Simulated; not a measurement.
**GeH2ClF (SMILES [F][GeH2][Cl]): PBE/aug-cc-pVDZ**

Aim: the vertical singlet–triplet gap of GeH2ClF at PBE/aug-cc-pVDZ, from 2 runs. 

The results are computed with an electronic-structure code.

47 further runs of the same task are left out: 2 that didn't finish, 45 set aside as unsound or not needed.

### 1 The molecule

The species is GeH2ClF (5 atoms), meant as a singlet with charge 0. SMILES: `[F][GeH2][Cl]`. Geometry: relaxed at PBE0-D4/def2-TZVP.

Bond lengths: F1–Ge2 1.730 Å, Ge2–Cl3 2.133 Å, Ge2–H4 1.528 Å, Ge2–H5 1.528 Å. Angles: F1–Ge2–Cl3 106.4°, F1–Ge2–H4 107.1°, F1–Ge2–H5 107.1°, Cl3–Ge2–H4 109.1°, Cl3–Ge2–H5 109.1°, H4–Ge2–H5 117.4°.

### 2 A single-point energy at PBE/aug-cc-pVDZ

input.yaml

```yaml
crystal:
  periodic: [false, false, false]
  atoms:
    - {symbol: F, position_ang: [-0.242000, -0.508000, 1.588600]}
    - {symbol: Ge, position_ang: [0.139900, -0.089200, -0.045500]}
    - {symbol: Cl, position_ang: [-1.390300, 1.244900, -0.698900]}
    - {symbol: H, position_ang: [0.067600, -1.375500, -0.867400]}
    - {symbol: H, position_ang: [1.474700, 0.654200, -0.018300]}
basis:
  gaussian:
    orbitals: aug-cc-pVDZ
total_charge: 0
hamiltonian:
  xc: {name: PBE}
accuracy: high
output: {orbitals: {seedname: orbitals}}
```

Launch:

```bash
$ dft run input.yaml --threads 1 --pin off --max-ram 3480MiB --events-out events.jsonl --progress --plain --runs-dir runs
```

The log of the run:

```text
Warning: RAYON_NUM_THREADS=1 ignored (pool sized by the plan → 1); use --threads N
Functional definition: PBE
  name "PBE"
  parameter kappa = 0.804
  parameter beta = 0.06672455060314922
  exchange = pbe_x(kappa = kappa, mu = beta*pi^2/3)
  correlation = pbe_c(beta = beta)
2113 factors; integrals over basis functions are off by at most 4.4e-9 eV
mean field evaluation 1: about -71773.1755 eV, gradient 3.7e1 eV
mean field evaluation 2: about -71760.6213 eV, gradient 9.7e1 eV
mean field evaluation 4: about -71775.5383 eV, gradient 3.5e0 eV
mean field evaluation 8: about -71775.5690 eV, gradient 7.8e-2 eV
mean field evaluation 16: about -71775.5690 eV, gradient 2.5e-6 eV
mean field -71775.56901261 eV, -2637.7035099855 hartree, gradient 5.5e-8 eV, S^2 0.000000; 0 other end points of the search recorded, 0 dependent functions left out
reference -71775.56901918 eV, -2637.7035102269 hartree; 30, 30 occupied and 74, 74 virtual orbitals, 2113 factors
Total energy: -71775.56901918 eV, -2637.7035102269 hartree
```

It took 11 s on 1 thread of Arm Neoverse V1, shared host; peak memory 0.28 GiB.

### 3 The triplet, same level

molecule.yaml

```yaml
basis:
  gaussian: {orbitals: aug-cc-pVDZ}
crystal:
  periodic: [false, false, false]
  atoms:
    - {symbol: F, position_ang: [-0.242000, -0.508000, 1.588600]}
    - {symbol: Ge, position_ang: [0.139900, -0.089200, -0.045500]}
    - {symbol: Cl, position_ang: [-1.390300, 1.244900, -0.698900]}
    - {symbol: H, position_ang: [0.067600, -1.375500, -0.867400]}
    - {symbol: H, position_ang: [1.474700, 0.654200, -0.018300]}
magnetization: {spin_polarized: true, initial_magnetization: 2}
hamiltonian: {xc: {name: PBE}}
accuracy: high
output: {orbitals: {seedname: orbitals}}
```

Launch:

```bash
$ dft run molecule.yaml --threads 1 --pin off --max-ram 3480MiB --events-out events.jsonl --progress --plain --runs-dir runs
```

The log of the run:

```text
Warning: RAYON_NUM_THREADS=1 ignored (pool sized by the plan → 1); use --threads N
Functional definition: PBE
  name "PBE"
  parameter kappa = 0.804
  parameter beta = 0.06672455060314922
  exchange = pbe_x(kappa = kappa, mu = beta*pi^2/3)
  correlation = pbe_c(beta = beta)
2113 factors; integrals over basis functions are off by at most 4.4e-9 eV
mean field evaluation 1: about -71764.4037 eV, gradient 3.1e1 eV
mean field evaluation 2: about -71692.5155 eV, gradient 1.3e2 eV
mean field evaluation 4: about -71765.1889 eV, gradient 2.2e1 eV
mean field evaluation 8: about -71769.3416 eV, gradient 5.4e-1 eV
mean field evaluation 16: about -71769.3441 eV, gradient 4.9e-3 eV
mean field evaluation 32: about -71769.3441 eV, gradient 9.8e-9 eV
mean field evaluation 64: about -71767.1915 eV, gradient 4.3e0 eV
mean field -71769.34407240 eV, -2637.4747476521 hartree, gradient 9.8e-9 eV, S^2 2.003867; 10 other end points of the search recorded, 0 dependent functions left out
reference -71769.34407697 eV, -2637.4747478200 hartree; 31, 29 occupied and 73, 75 virtual orbitals, 2113 factors
Total energy: -71769.34407697 eV, -2637.4747478200 hartree
```

Run time: 33 s. Hardware: 1 thread of Arm Neoverse V1, shared host; peak memory 0.39 GiB.

### 4 What came out

Level: PBE/aug-cc-pVDZ.

| quantity | value |
| --- | --- |
| singlet: total energy | -2637.70351 Eh |
| singlet: HOMO energy | -7.85 eV |
| singlet: LUMO energy | -1.53 eV |
| singlet: HOMO–LUMO gap | 6.32 eV |
| triplet: total energy | -2637.47475 Eh |
| triplet: HOMO energy (highest over α and β) | -2.26 eV |
| triplet: ⟨S²⟩ | 2.004 |
| vertical energy of the triplet above the singlet | 6.225 eV |

At this shape the triplet lies 6.22 eV (601 kJ/mol) above the singlet.
